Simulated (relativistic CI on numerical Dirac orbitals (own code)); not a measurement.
# Ac LXIX (Ac⁶⁸⁺): levels and lines, part 2 of 2

The task is the spectrum of Ac⁶⁸⁺: levels, purity of their labels, lifetimes and lines; runs with one setting changed show what the result hangs on.

Calculated with an in-house relativistic CI code, version 4; Dirac-Coulomb-Breit CI, KLI orbitals optimised for each configuration. Earlier steps stand in the parts before.

**3. The first configuration alone**

Settings, as recorded:

```ini
atom Ac  Z=89  charge=68  electrons=21
nucleus A=227  rms_radius_fm=5.6697
hamiltonian dirac-coulomb  breit=on  qed=on  c_scale=1
orbitals kli  potential=per-configuration
slater_scale 1
correlation none
mixing on
configurations
  [Ar] 3d3
end
```

From the record:

```text
status: converged
levels [i, E_cm, J2, conf, term, w_term, w_jj]:
  - [0, 0, 3, "3d3", "2D", 0.4252, 0.9961]
  - [1, 1328390, 5, "3d3", "4F", 0.786, 0.9972]
  - [2, 1392483.3, 3, "3d3", "4P", 0.3767, 0.9969]
  - [3, 1419429.1, 9, "3d3", "2H", 0.496, 0.9984]
  - [4, 1432863.9, 7, "3d3", "2G", 0.5072, 0.9924]
  - [5, 1450779.3, 1, "3d3", "4P", 0.5546, 0.9995]
  - [6, 1712819, 5, "3d3", "2D", 0.5126, 0.991]
  - [7, 2743678.2, 7, "3d3", "4F", 0.7188, 0.9968]
  - [8, 2791083, 9, "3d3", "4F", 0.4771, 0.995]
  - [9, 2857835.3, 3, "3d3", "4P", 0.3986, 0.9986]
  - [10, 2881603, 11, "3d3", "2H", 1, 1]
  - [11, 2888497, 1, "3d3", "2P", 0.5546, 0.9995]
  - "... 7 more rows left out ..."
n_levels_all: 19
total_energy [Ha]: -20633.370943
configurations [conf, odd, states, E_av_cm, breit_Ha, qed_Ha, corr_Ha]:
  - ["3d3", 0, 120, 2.60593e+06, 29.04, 23.04, "-"]
```

Wall time 0.05 s (1 thread of Intel Xeon Platinum 8375C at 2.90GHz (Ice Lake), shared host).

Shifts of the excitation energies against the main run, counted from its lowest level (eV):

| level | main run | shift |
| --- | --- | --- |
| 3d3 [3d3/2^2 3d5/2] J=5/2 | 164.87 | -0.17 |
| 3d3 [3d3/2^2 3d5/2] J=3/2 | 172.70 | -0.05 |
| 3d3 [3d3/2^2 3d5/2] J=9/2 | 176.26 | -0.27 |
| 3d3 [3d3/2^2 3d5/2] J=7/2 | 177.74 | -0.09 |
| 3d3 [3d3/2^2 3d5/2] J=1/2 | 179.79 | +0.08 |
| 3d3 [3d3/2^2 3d5/2] J=5/2 (ii) | 212.13 | +0.23 |
| 3d3 [3d3/2 3d5/2^2] J=7/2 | 340.44 | -0.26 |
| 3d3 [3d3/2 3d5/2^2] J=9/2 | 346.38 | -0.33 |
| 3d3 [3d3/2 3d5/2^2] J=3/2 | 354.27 | +0.05 |
| 3d3 2H11/2 | 357.70 | -0.43 |
| 3d3 [3d3/2 3d5/2^2] J=1/2 | 358.09 | +0.03 |
| 3d3 [3d3/2 3d5/2^2] J=5/2 | 358.73 | +0.20 |

**4. One common potential**

Settings, as recorded:

```ini
atom Ac  Z=89  charge=68  electrons=21
nucleus A=227  rms_radius_fm=5.6697
hamiltonian dirac-coulomb  breit=on  qed=on  c_scale=1
orbitals kli  potential=mean
slater_scale 1
correlation none
mixing on
configurations
  [Ar] 3d3
  [Ne] 3s2 3p5 3d4
  [Ne] 3s 3p6 3d4
  [Ar] 3d2 4s
  [Ar] 3d2 4p
  [Ar] 3d2 4d
  [Ne] 3s2 3p5 3d3 4s
  [Ar] 3d2 4f
  [Ne] 3s2 3p5 3d3 4p
  [Ne] 3s 3p6 3d3 4s
  [Ar] 3d 4s 4p
  [Ne] 3p6 3d4 4p
  [Ne] 3s 3p6 3d3 4p
  [Ar] 3d2 5s
  [Ar] 3d2 5p
  [Ar] 3d 4p 4d
  [Ar] 3d2 5d
  [Ar] 3d2 5f
  [Ar] 3d2 5g
  [Ar] 3d2 6s
  [Ne] 3s 3p6 3d2 4s 4p
  [Ne] 3p6 3d5
  [Ne] 3p5 3d6
  [Ne] 3p5 3d5 4s
  [Ar] 3d 4s2
  [Ar] 4s2 4p
  [Ar] 4s2 4d
  [Ne] 3p6 3d4 4s
  [Ne] 3p5 3d4 4s2
  [Ar] 3d 4s 4d
  [Ar] 4s 4p 4d
  [Ar] 4s 4d2
  [Ne] 3s2 3p5 3d 4s2 4d
  [Ar] 3d 4p2
  [Ar] 4s 4p2
  [Ar] 4p3
  [Ar] 4p2 4d
  [Ne] 3s2 3p5 3d 4s 4p2
  [Ar] 3d 4d2
  [Ar] 4p 4d2
  [Ar] 4d3
  [Ne] 3s2 3p5 3d 4s 4d2
  [Ne] 3s 3p6 3d2 4s2
  [Ne] 3s 3p6 3d 4s2 4p
  [Ne] 3s 3p6 3d 4s2 4d
end
```

From the record:

```text
status: converged
levels [i, E_cm, J2, conf, term, w_term, w_jj]:
  - [0, 0, 3, "3s2 3p6 3d3", "2D", 0.4255, 0.9959]
  - [1, 1329808.3, 5, "3s2 3p6 3d3", "4F", 0.785, 0.997]
  - [2, 1392968, 3, "3s2 3p6 3d3", "4P", 0.377, 0.9967]
  - [3, 1421700.5, 9, "3s2 3p6 3d3", "2H", 0.4952, 0.9981]
  - [4, 1433672.6, 7, "3s2 3p6 3d3", "2G", 0.5069, 0.9923]
  - [5, 1450182.5, 1, "3s2 3p6 3d3", "4P", 0.5549, 0.9991]
  - [6, 1711000.3, 5, "3s2 3p6 3d3", "2D", 0.5129, 0.9907]
  - [7, 2745959.1, 7, "3s2 3p6 3d3", "4F", 0.7193, 0.9966]
  - [8, 2793925.3, 9, "3s2 3p6 3d3", "4F", 0.4767, 0.9948]
  - [9, 2857545, 3, "3s2 3p6 3d3", "4P", 0.3983, 0.9983]
  - [10, 2885239.4, 11, "3s2 3p6 3d3", "2H", 0.9998, 0.9998]
  - [11, 2888362.1, 1, "3s2 3p6 3d3", "2P", 0.5549, 0.9991]
  - "... 388 more rows left out ..."
n_levels_all: 4747
total_energy [Ha]: -20633.404135
configurations [conf, odd, states, E_av_cm, breit_Ha, qed_Ha, corr_Ha]:
  - ["3s2 3p6 3d3", 0, 120, 2.61373e+06, 29.04, 23.04, "-"]
  - ["3s2 3p5 3d4", 1, 1260, 8.80247e+06, 28.75, 22.98, "-"]
  - ["3s 3p6 3d4", 0, 420, 1.57416e+07, 28.84, 22.67, "-"]
  - ["3s2 3p6 3d2 4s", 0, 90, 2.70524e+07, 28.92, 23.17, "-"]
  - ["3s2 3p6 3d2 4p", 1, 270, 2.97245e+07, 28.95, 23.06, "-"]
  - ["3s2 3p6 3d2 4d", 0, 450, 3.22062e+07, 28.84, 23.04, "-"]
  - ["3s2 3p5 3d3 4s", 1, 1440, 3.31365e+07, 28.62, 23.11, "-"]
  - ["3s2 3p6 3d2 4f", 1, 630, 3.37383e+07, 28.76, 23.03, "-"]
  - ["3s2 3p5 3d3 4p", 0, 4320, 3.58123e+07, 28.65, 23, "-"]
  - ["3s 3p6 3d3 4s", 0, 480, 4.01102e+07, 28.71, 22.81, "-"]
  - ["3s2 3p6 3d 4s 4p", 1, 120, 5.45128e+07, 28.84, 23.19, "-"]
  - ["3p6 3d4 4p", 1, 1260, 5.59116e+07, 28.55, 22.32, "-"]
  - ["3s 3p6 3d3 4p", 1, 1440, 4.27586e+07, 28.74, 22.69, "-"]
  - ["3s2 3p6 3d2 5s", 0, 90, 4.26444e+07, 28.82, 23.1, "-"]
  - "... 31 more rows left out ..."
```

It took 5.6 s on 1 thread of Intel Xeon Platinum 8375C at 2.90GHz (Ice Lake), shared host.

Shifts of the excitation energies against the main run, counted from its lowest level (eV):

| level | main run | shift |
| --- | --- | --- |
| 3d3 [3d3/2^2 3d5/2] J=5/2 | 164.87 | +0.01 |
| 3d3 [3d3/2^2 3d5/2] J=3/2 | 172.70 | +0.01 |
| 3d3 [3d3/2^2 3d5/2] J=9/2 | 176.26 | +0.01 |
| 3d3 [3d3/2^2 3d5/2] J=7/2 | 177.74 | +0.01 |
| 3d3 [3d3/2^2 3d5/2] J=1/2 | 179.79 | +0.01 |
| 3d3 [3d3/2^2 3d5/2] J=5/2 (ii) | 212.13 | +0.01 |
| 3d3 [3d3/2 3d5/2^2] J=7/2 | 340.44 | +0.02 |
| 3d3 [3d3/2 3d5/2^2] J=9/2 | 346.38 | +0.02 |
| 3d3 [3d3/2 3d5/2^2] J=3/2 | 354.27 | +0.02 |
| 3d3 2H11/2 | 357.70 | +0.02 |
| 3d3 [3d3/2 3d5/2^2] J=1/2 | 358.09 | +0.02 |
| 3d3 [3d3/2 3d5/2^2] J=5/2 | 358.73 | +0.02 |

**5. What each setting moved**

What follows sums up all 2 parts.

| run | time | mean size of shift, levels followed (cm⁻¹) | lowest level | ionisation energy (eV) |
| --- | --- | --- | --- | --- |
| main run | 8.3 s | 0 | 3d3 [3d3/2^3] J=3/2 | 8121.8 |
| the first configuration alone | 0.05 s | 1483 | 3d3 [3d3/2^3] J=3/2 | - |
| one common potential | 5.6 s | 114 | 3d3 [3d3/2^3] J=3/2 | - |

The tabulated theoretical ionisation energy (NIST) is 8120 eV.

**6. Results**

```
                                                                         quantity                                                        value
                                                                     lowest level                                          3d3 [3d3/2^3] J=3/2
                                                                 first excitation                         3d3 [3d3/2^2 3d5/2] J=5/2, 164.87 eV
                                                 lowest level of the other parity                  3p5 3d4 [3p3/2^3 3d3/2^4] J=3/2°, 368.66 eV
                                                              levels in the model                                                         4747
fastest E1 line (by rate) to the lowest level among the lowest 400 of 4747 levels  0.3542 nm, from 3p5 3d3 4s [3p3/2^3 3d3/2^3 4s] J=5/2° (ii)
                                                                ionisation energy                                                    8121.8 eV
                                  ionisation energy, tabulated theoretical (NIST)                                                      8120 eV
```

What this shows: 3d3 [3d3/2^3] J=3/2 comes out lowest; its LS label holds 43 % and its jj label 100 %; over the low levels the means are 55 and 100 %, so jj coupling describes them better. The ionisation energy agrees with the tabulated theoretical value within its uncertainty of 50 eV. Of the changes tried, the run «the first configuration alone» moves the low levels most, by 1483 cm⁻¹ on average. NIST names this ground level 4F3/2; the leading computed term differs because terms mix. Lifetimes count radiative decay inside the model alone.
